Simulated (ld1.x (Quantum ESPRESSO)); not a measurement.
**A TM potential for Ru, from input to tests**

Do these settings give a usable potential? It is generated, then checked for transferability, scattering, ghosts and hardness.

The numbers are computed with ld1.x (Quantum ESPRESSO) 7.5 (PBEsol, scalar-relativistic, spin-unpolarised reference atom).

### Step 1. The atom and the settings

Typed settings, in words:

```
element                 : ruthenium (Ru, Z = 44)
type                    : norm-conserving Troullier–Martins (Kleinman–Bylander form)
frozen core             : [Kr]
valence charge          : 8
reference configuration : 4d7 5s0 5p0 (charge +1)
partial waves           : 5s (bound, empty): rc 2.05 bohr; 5p (bound, empty): rc 2.70 bohr; 4d (bound): rc 2.20 bohr
local potential         : the d channel
core correction         : a·sin(br)/r model core inside 1.25 bohr
```

An earlier all-electron run gives the scale for the radii.

All-electron outer shells of the reference configuration (PBEsol, scalar-relativistic, ld1.x):

```
shell  level (eV)  outermost node (bohr)  outermost maximum (bohr)
   4s      -83.70                   0.48                      0.92
   4p      -53.81                   0.49                      0.98
   4d      -12.55                   0.48                      1.21
   5s      -10.46                   1.23                      2.59
   5p       -6.01                   1.40                      3.29
```

### Step 2. The generation run

Ru.in

```
 &input
   title='Ru', zed=44., rel=1, dft='PBESOL', iswitch=3,
   config='[Kr] 4d7 5s0 5p0',
   nld=3, rlderiv=2.95, eminld=-3.0, emaxld=5.0, deld=0.02
 /
 &inputp
   pseudotype=2, tm=.true., lloc=2,
   nlcc=.true., rcore=1.25,
   file_pseudopw='Ru.UPF', file_wfcaegen='ae.wfc', file_wfcncgen='nc.wfc', file_beta='beta', file_chi='chi'
 /
3
5S  1  0   0.00   0.00  2.05  2.05  0.0
5P  2  1   0.00   0.00  2.70  2.70  0.0
4D  3  2   7.00   0.00  2.20  2.20  0.0
 &test
   configts(1)='4d7 5s0 5p0'
 /
```

The run is started by

```
$ ld1.x < Ru.in > Ru.out
```

What the program wrote to Ru.out (without the banner and most projector matrices):

```text
     Program LD1 v.7.5
     --------------------------- All-electron run ----------------------------

     Ru
     scalar relativistic calculation

     atomic number is 44.00
     dft =PBESOL   lsd =0 sic =0 latt =0  beta=0.20 tr2=1.0E-14
     Exchange-correlation= PBESOL
                           (   1   4  10   8   0   0   0)
     mesh =1233 r(mesh) = 101.06970 a.u. xmin = -7.00 dx = 0.01250
     1 Ry =  13.60569312 eV, c = 137.03599908

     n l     nl                  e(Ry)          e(Ha)          e(eV)
     1 0     1S 1( 2.00)     -1611.9634      -805.9817    -21931.8795
     2 0     2S 1( 2.00)      -232.2375      -116.1188     -3159.7523
     2 1     2P 1( 6.00)      -208.0912      -104.0456     -2831.2250
     3 0     3S 1( 2.00)       -41.3194       -20.6597      -562.1786
     3 1     3P 1( 6.00)       -33.3858       -16.6929      -454.2363
     4 0     4S 1( 2.00)        -6.1521        -3.0760       -83.7031
     4 1     4P 1( 6.00)        -3.9546        -1.9773       -53.8049
     3 2     3D 1(10.00)       -20.6096       -10.3048      -280.4080
     4 2     4D 1( 7.00)        -0.9221        -0.4611       -12.5461
     5 0     5S 1( 0.00)        -0.7688        -0.3844       -10.4599
     5 1     5P 1( 0.00)        -0.4420        -0.2210        -6.0132

     final scf error:  6.8E-15 reached in  32 iterations

     Etot =   -9056.333607 Ry,   -4528.166804 Ha, -123217.695881 eV

     Ekin =    9364.441554 Ry,    4682.220777 Ha,  127409.718056 eV
     Encl =  -21829.023546 Ry,  -10914.511773 Ha, -296998.995537 eV
     Eh   =    3670.007001 Ry,    1835.003501 Ha,   49932.989020 eV
     Exc  =    -261.758617 Ry,    -130.879309 Ha,   -3561.407420 eV

     normalization and overlap integrals

     s(1S/1S) =  1.000000  <r> =   0.0334  <r2> =    0.0015  r(max) =   0.0216
     s(2S/2S) =  1.000000  <r> =   0.1457  <r2> =    0.0250  r(max) =   0.1229
     s(2P/2P) =  1.000000  <r> =   0.1270  <r2> =    0.0197  r(max) =   0.0981
     s(3S/3S) =  1.000000  <r> =   0.4030  <r2> =    0.1859  r(max) =   0.3600
     s(3P/3P) =  1.000000  <r> =   0.4033  <r2> =    0.1891  r(max) =   0.3555
     s(4S/4S) =  1.000000  <r> =   1.0194  <r2> =    1.1788  r(max) =   0.9193
     s(4P/4P) =  1.000000  <r> =   1.1294  <r2> =    1.4641  r(max) =   0.9785
     s(3D/3D) =  1.000000  <r> =   0.3843  <r2> =    0.1768  r(max) =   0.3022
     s(4D/4D) =  1.000000  <r> =   1.6409  <r2> =    3.2982  r(max) =   1.2102
     s(5S/5S) =  1.000000  <r> =   3.0370  <r2> =   10.4873  r(max) =   2.5943
     s(5P/5P) =  1.000000  <r> =   3.9435  <r2> =   17.8045  r(max) =   3.2897

     ------------------------ End of All-electron run ------------------------

     --------------------- Generating NC pseudopotential ---------------------

      Generating local pot.: lloc=2, matching radius rcloc =   2.2000

      Computing core charge for nlcc:

       r > 1.26 : true rho core
       r < 1.26 : rho core = a sin(br)/r    a=   9.24  b=   2.01

      Integrated core pseudo-charge :   8.51

      Wfc   5S  rcut= 2.046  Using Troullier-Martins method

      Wfc   5P  rcut= 2.693  Using Troullier-Martins method

     ------------------- End of pseudopotential generation -------------------

     [... the all-electron block is printed once more ...]


     Computing logarithmic derivative in   2.95820
     Computing logarithmic derivative in   2.95820
     Computing the partial wave expansion
     R is outside the sphere for l=    0 j= 0.00
     R is outside the sphere for l=    1 j= 0.00
       no projector for channel:   2

     ---------------------- Testing the pseudopotential ----------------------

     Ru
     scalar relativistic calculation

     atomic number is 44.00   valence charge is  8.00
     dft =PBESOL   lsd =0 sic =0 latt =0  beta=0.20 tr2=1.0E-14
     mesh =1233 r(mesh) = 101.06970 xmin = -7.00 dx = 0.01250

     n l     nl             e AE (Ry)        e PS (Ry)    De AE-PS (Ry)
     3 2     4D   1( 7.00)       -0.92212       -0.92212        0.00000
     1 0     5S   1( 0.00)       -0.76879       -0.76879       -0.00000
     2 1     5P   1( 0.00)       -0.44196       -0.44196       -0.00000

     eps = 5.6E-15  iter = 11

     Etot =   -9056.333607 Ry,   -4528.166804 Ha, -123217.695881 eV
     Etotps =   -43.828835 Ry,     -21.914418 Ha,    -596.321681 eV

     Ekin =      33.062457 Ry,      16.531229 Ha,     449.837651 eV
     Encl =     -83.599047 Ry,     -41.799523 Ha,   -1137.422974 eV
     Ehrt =      26.961046 Ry,      13.480523 Ha,     366.823723 eV
     Ecxc =     -20.253292 Ry,     -10.126646 Ha,    -275.560082 eV
     (Ecc =     -11.288743 Ry,      -5.644371 Ha,    -153.591167 eV)

     ---------------------- End of pseudopotential test ----------------------
```

Run time: 1.5 s. Hardware: 1 thread of Neoverse-V1, shared host. (Generation and the later configuration tests together.)

All-electron and pseudo partial waves u(r) = r·R(r), from the program's wave files:

```
r (bohr)    5s AE   5s PS    5p AE   5p PS
   0.135  -0.0818  0.0339  -0.0269  0.0018
   0.270   0.1837  0.0663   0.1394  0.0073
   0.405   0.0995  0.0957   0.0767  0.0164
   0.540  -0.1180  0.1212  -0.0691  0.0289
   0.675  -0.2681  0.1426  -0.1829  0.0447
   0.810  -0.3061  0.1610  -0.2332  0.0636
   0.945  -0.2536  0.1786  -0.2263  0.0853
   1.080  -0.1472  0.1985  -0.1795  0.1098
   1.215  -0.0175  0.2246  -0.1095  0.1370
   1.350   0.1149  0.2608  -0.0289  0.1668
   1.485   0.2380  0.3099   0.0540  0.1992
   1.620   0.3458  0.3718   0.1342  0.2344
   1.755   0.4359  0.4413   0.2086  0.2720
   1.890   0.5081  0.5084   0.2757  0.3117
   2.025   0.5635  0.5635   0.3348  0.3525
   2.160   0.6037  0.6037   0.3859  0.3929
   2.295   0.6304  0.6304   0.4292  0.4312
   2.430   0.6456  0.6456   0.4650  0.4653
   2.565   0.6511  0.6511   0.4939  0.4940
   2.700   0.6483  0.6483   0.5165  0.5165
   2.835   0.6390  0.6390   0.5332  0.5332
   2.970   0.6243  0.6243   0.5448  0.5448
   3.105   0.6055  0.6055   0.5517  0.5517
   3.240   0.5836  0.5836   0.5547  0.5547
   3.375   0.5594  0.5594   0.5542  0.5542
   3.510   0.5337  0.5337   0.5506  0.5506
```

### Step 3. Configuration tests

Ru.test.in

```
 &input
   title='Ru', zed=44., rel=1, dft='PBESOL', iswitch=2,
   config='[Kr] 4d7 5s0 5p0'
 /
 &test
   file_pseudo='Ru.UPF', nconf=8,
   configts(1)='4d7 5s0 5p0',
   configts(2)='4d7 5s1 5p0',
   configts(3)='4d6 5s0 5p0',
   configts(4)='4d5 5s0 5p0',
   configts(5)='4d6 5s1 5p0',
   configts(6)='4d7 5s0 5p1',
   configts(7)='4d7 5s0.5 5p0',
   configts(8)='4d6 5s1 5p1'
 /
```

The run is started by

```
$ ld1.x < Ru.test.in > Ru.test.out
```

Ru.test.out, the pseudopotential blocks, each with the warnings that came before it:

```text
     ---------------------- Testing the pseudopotential ----------------------

     Ru
     scalar relativistic calculation

     atomic number is 44.00   valence charge is  8.00
     dft =PBESOL   lsd =0 sic =0 latt =0  beta=0.20 tr2=1.0E-14
     mesh =1233 r(mesh) = 101.06970 xmin = -7.00 dx = 0.01250

     n l     nl             e AE (Ry)        e PS (Ry)    De AE-PS (Ry)
     3 2     4D   1( 7.00)       -0.92212       -0.92212        0.00000
     1 0     5S   1( 0.00)       -0.76879       -0.76879       -0.00000
     2 1     5P   1( 0.00)       -0.44196       -0.44196       -0.00000

     eps = 5.7E-15  iter = 11

     Etot =   -9056.333607 Ry,   -4528.166804 Ha, -123217.695881 eV
     Etotps =   -43.828835 Ry,     -21.914418 Ha,    -596.321681 eV

     Ekin =      33.062457 Ry,      16.531229 Ha,     449.837651 eV
     Encl =     -83.599047 Ry,     -41.799523 Ha,   -1137.422974 eV
     Ehrt =      26.961046 Ry,      13.480523 Ha,     366.823723 eV
     Ecxc =     -20.253292 Ry,     -10.126646 Ha,    -275.560082 eV
     (Ecc =     -11.288743 Ry,      -5.644371 Ha,    -153.591167 eV)

     ---------------------- End of pseudopotential test ----------------------

     ---------------------- Testing the pseudopotential ----------------------

     Ru
     [...]
     n l     nl             e AE (Ry)        e PS (Ry)    De AE-PS (Ry)
     3 2     4D   1( 7.00)       -0.38341       -0.38457        0.00116
     1 0     5S   1( 1.00)       -0.31370       -0.31282       -0.00088
     2 1     5P   1( 0.00)       -0.06357       -0.06291       -0.00066

     eps = 7.4E-15  iter = 11

     Etot =   -9056.870064 Ry,   -4528.435032 Ha, -123224.994752 eV
     Etotps =   -44.364849 Ry,     -22.182425 Ha,    -603.614524 eV
     dEtot_ae =      -0.536457 Ry
     dEtot_ps =      -0.536014 Ry,   Delta E=      -0.000443 Ry

     [...]
     ---------------------- End of pseudopotential test ----------------------

     Warning: n=2, l=1 expected 0 nodes, found 1
     ---------------------- Testing the pseudopotential ----------------------

     Ru
     [...]
     n l     nl             e AE (Ry)        e PS (Ry)    De AE-PS (Ry)
     3 2     4D   1( 6.00)       -1.77344       -1.78685        0.01341  !
     1 0     5S   1( 0.00)       -1.39537       -1.39706        0.00168
     2 1     5P   1( 0.00)       -0.97839       -1.17635        0.19796  !

     eps = 3.0E-15  iter = 10

     Etot =   -9054.997085 Ry,   -4527.498543 Ha, -123199.511572 eV
     Etotps =   -42.486677 Ry,     -21.243339 Ha,    -578.060692 eV
     dEtot_ae =       1.336522 Ry
     dEtot_ps =       1.342158 Ry,   Delta E=      -0.005636 Ry

     [...]
     ---------------------- End of pseudopotential test ----------------------

     ---------------------- Testing the pseudopotential ----------------------

     Ru
     [...]
     n l     nl             e AE (Ry)        e PS (Ry)    De AE-PS (Ry)
     3 2     4D   1( 5.00)       -2.74396       -2.78393        0.03997  !
     1 0     5S   1( 0.00)       -2.10337       -2.11341        0.01004  !
     2 1     5P   1( 0.00)       -1.60530       -1.60530        0.00000

     eps = 1.5E-15  iter =  9

     Etot =   -9052.747344 Ry,   -4526.373672 Ha, -123168.902276 eV
     Etotps =   -40.211138 Ry,     -20.105569 Ha,    -547.100408 eV
     dEtot_ae =       3.586264 Ry
     dEtot_ps =       3.617697 Ry,   Delta E=      -0.031433 Ry

     [...]
     ---------------------- End of pseudopotential test ----------------------

     ---------------------- Testing the pseudopotential ----------------------

     Ru
     [...]
     n l     nl             e AE (Ry)        e PS (Ry)    De AE-PS (Ry)
     3 2     4D   1( 6.00)       -1.13335       -1.14441        0.01106  !
     1 0     5S   1( 1.00)       -0.86789       -0.86641       -0.00148
     2 1     5P   1( 0.00)       -0.51188       -0.51188        0.00000

     eps = 9.5E-15  iter = 13

     Etot =   -9056.125560 Ry,   -4528.062780 Ha, -123214.865249 eV
     Etotps =   -43.615110 Ry,     -21.807555 Ha,    -593.413798 eV
     dEtot_ae =       0.208048 Ry
     dEtot_ps =       0.213725 Ry,   Delta E=      -0.005678 Ry

     [...]
     ---------------------- End of pseudopotential test ----------------------

     ---------------------- Testing the pseudopotential ----------------------

     Ru
     [...]
     n l     nl             e AE (Ry)        e PS (Ry)    De AE-PS (Ry)
     3 2     4D   1( 7.00)       -0.49827       -0.49984        0.00157
     1 0     5S   1( 0.00)       -0.39329       -0.39276       -0.00053
     2 1     5P   1( 1.00)       -0.12630       -0.12591       -0.00039

     eps = 7.6E-15  iter = 18

     Etot =   -9056.611397 Ry,   -4528.305699 Ha, -123221.475407 eV
     Etotps =   -44.106323 Ry,     -22.053161 Ha,    -600.097089 eV
     dEtot_ae =      -0.277790 Ry
     dEtot_ps =      -0.277487 Ry,   Delta E=      -0.000303 Ry

     [...]
     ---------------------- End of pseudopotential test ----------------------

     ---------------------- Testing the pseudopotential ----------------------

     Ru
     [...]
     n l     nl             e AE (Ry)        e PS (Ry)    De AE-PS (Ry)
     3 2     4D   1( 7.00)       -0.64205       -0.64253        0.00048
     1 0     5S   1( 0.50)       -0.53424       -0.53364       -0.00061
     2 1     5P   1( 0.00)       -0.24333       -0.24280       -0.00054

     eps = 2.9E-16  iter = 12

     Etot =   -9056.658789 Ry,   -4528.329395 Ha, -123222.120204 eV
     Etotps =   -44.153914 Ry,     -22.076957 Ha,    -600.744602 eV
     dEtot_ae =      -0.325182 Ry
     dEtot_ps =      -0.325079 Ry,   Delta E=      -0.000103 Ry

     [...]
     ---------------------- End of pseudopotential test ----------------------

     ---------------------- Testing the pseudopotential ----------------------

     Ru
     [...]
     n l     nl             e AE (Ry)        e PS (Ry)    De AE-PS (Ry)
     3 2     4D   1( 6.00)       -0.67267       -0.68836        0.01569  !
     1 0     5S   1( 1.00)       -0.45683       -0.45677       -0.00005
     2 1     5P   1( 1.00)       -0.15451       -0.15287       -0.00164

     eps = 6.0E-15  iter = 20

     Etot =   -9056.452625 Ry,   -4528.226313 Ha, -123219.315205 eV
     Etotps =   -43.939310 Ry,     -21.969655 Ha,    -597.824765 eV
     dEtot_ae =      -0.119018 Ry
     dEtot_ps =      -0.110475 Ry,   Delta E=      -0.008544 Ry

     [...]
     ---------------------- End of pseudopotential test ----------------------
```

Energies count from the reference configuration 4d7 5s0 5p0; the error is all-electron less pseudo. A star marks tests that logged a warning.

| valence configuration | charge | ΔE all-electron (eV) | error AE − PS (meV) |
| --- | --- | --- | --- |
| 4d7 5s1 5p0 | 0 | -7.299 | -6.0 |
| 4d6 5s0 5p0 * | +2 | 18.184 | -77 |
| 4d5 5s0 5p0 | +3 | 48.794 | -428 |
| 4d6 5s1 5p0 | +1 | 2.831 | -77 |
| 4d7 5s0 5p1 | 0 | -3.780 | -4.1 |
| 4d7 5s0.5 5p0 | +0.5 | -4.424 | -1.4 |
| 4d6 5s1 5p1 | 0 | -1.619 | -116 |

### Step 4. Logarithmic derivatives

Taken from the files of the generation run. The phase is arctan(r·u′/u) with u = r·R, unwrapped, with energies in Ry. A pole is an energy at which the radial function vanishes at the test radius. The pseudo phase is shifted by a multiple of π to meet the all-electron one at the reference energy. Levels narrower than the energy grid can be missing from the poles. The last column is the largest difference on the grid between −1 and +1 Ry.

```tsv
channel	radius (bohr)	reference (Ry)	poles AE	poles PS	window around the reference with phases within 0.05 rad (Ry)	largest difference near zero (rad)
s	2.96	-0.77	0.71	0.66, 4.78	below 1.9	0.011
p	2.96	-0.44	1.73	-1.46, 1.71	-1.3 to 3.3	0.007
d	2.96	-0.92	-0.73, 3.67	-0.73, 3.90	below 0.8	0.058
```

Phases (rad) along the scan:

```
E (Ry)    d AE    d PS    s AE    s PS
 -3.00   1.357   1.357   1.314   1.314
 -2.52   1.330   1.330   1.269   1.268
 -2.04   1.287   1.288   1.192   1.190
 -1.56   1.192   1.193   1.023   1.021
 -1.08   0.325   0.328   0.445   0.443
 -0.60  -1.665  -1.663  -0.906  -0.906
 -0.12  -1.838  -1.833  -1.357  -1.360
  0.36  -2.006  -1.992  -1.508  -1.514
  0.84  -2.387  -2.329  -1.589  -1.600
  1.32  -3.507  -3.339  -1.650  -1.670
  1.80  -4.264  -4.194  -1.708  -1.752
  2.28  -4.498  -4.464  -1.778  -1.899
  2.76  -4.605  -4.581  -1.889  -2.458
  3.24  -4.669  -4.649  -2.133  -4.143
  3.72  -4.716  -4.697  -2.954  -4.518
  4.20  -4.757  -4.737  -4.053  -4.635
  4.68  -4.798  -4.773  -4.389  -4.701
```

### Step 5. Cutoff and ghost test in a Bessel basis

This step uses the generator's waves and projectors in a separate script. Basis: spherical Bessel functions vanishing at 20 bohr, q² up to the cutoff; potential fixed at the reference.

All-electron valence levels (Ry): 5s -0.7688, 5p -0.4420, 4d -0.9221. The lowest levels of each channel (Ry) by cutoff; the last column sums, over occupied levels, occupation times the distance from the level at 400 Ry. A positive value at high cutoff is not a bound level.

```
cutoff (Ry)     s #1     s #2     p #1     p #2     d #1     f #1  Σ f·Δε (mRy)
          8  -1.5740  -0.6886  -0.4418  -0.1351  -0.3530  -0.0504        3983.8
         10  -2.5594  -0.7379  -0.4420  -0.1352  -0.4235  -0.0504        3490.6
         15  -3.9991  -0.7629  -0.6948  -0.4418  -0.6074  -0.0504        2203.3
         18  -4.5122  -0.7667  -0.9995  -0.4419  -0.7422  -0.0505        1259.2
         25  -4.7314  -0.7671  -1.3677  -0.4419  -0.8610  -0.0505         428.1
         30  -4.7578  -0.7676  -1.4408  -0.4420  -0.9019  -0.0505         141.7
         40  -4.7601  -0.7685  -1.4752  -0.4420  -0.9214  -0.0505           5.2
         45  -4.7601  -0.7685  -1.4774  -0.4420  -0.9219  -0.0505           1.3
         50  -4.7601  -0.7686  -1.4775  -0.4420  -0.9220  -0.0505           0.6
         55  -4.7601  -0.7687  -1.4775  -0.4420  -0.9220  -0.0505           0.6
         60  -4.7601  -0.7687  -1.4778  -0.4420  -0.9221  -0.0505           0.5
        400  -4.7609  -0.7688  -1.4783  -0.4420  -0.9221  -0.0505           0.0
```

The sum stays within 10 mRy from 40 Ry and within 1 mRy from 50 Ry. The sum leaves out empty levels, which can need more. Ghost test: ghost states, bound below the all-electron valence or empty levels of the same l: s at -64.8 eV, p at -20.1 eV.

### Step 6. Summary of results

| quantity | value |
| --- | --- |
| cutoffs for 10 and 1 mRy, occupied levels | 40 Ry and 50 Ry |
| bound ghosts | s at -64.77 eV, p at -20.11 eV |
| largest test error (AE − PS) | -428 meV, for 4d5 5s0 5p0 |
| largest phase difference near zero energy, channels read | 0.058 rad |

It has a bound ghost (s, p), a state that the atom doesn't have, and that rules the file out. By total energies transferability is poor: the largest error is 428 meV on 48.8 eV, for 4d5 5s0 5p0. That test lies far up in energy; among those under 40 eV, nearer to bonding, the largest error is 116 meV. It counts as of middling hardness, with 40 Ry needed at the looser tolerance. Of the channels read, d scatters worst near zero energy, by up to 0.06 rad. The pseudo curves have a pole with no partner nearby in the atom's: p at -1.46 Ry. All of this concerns the isolated atom, not yet a solid.
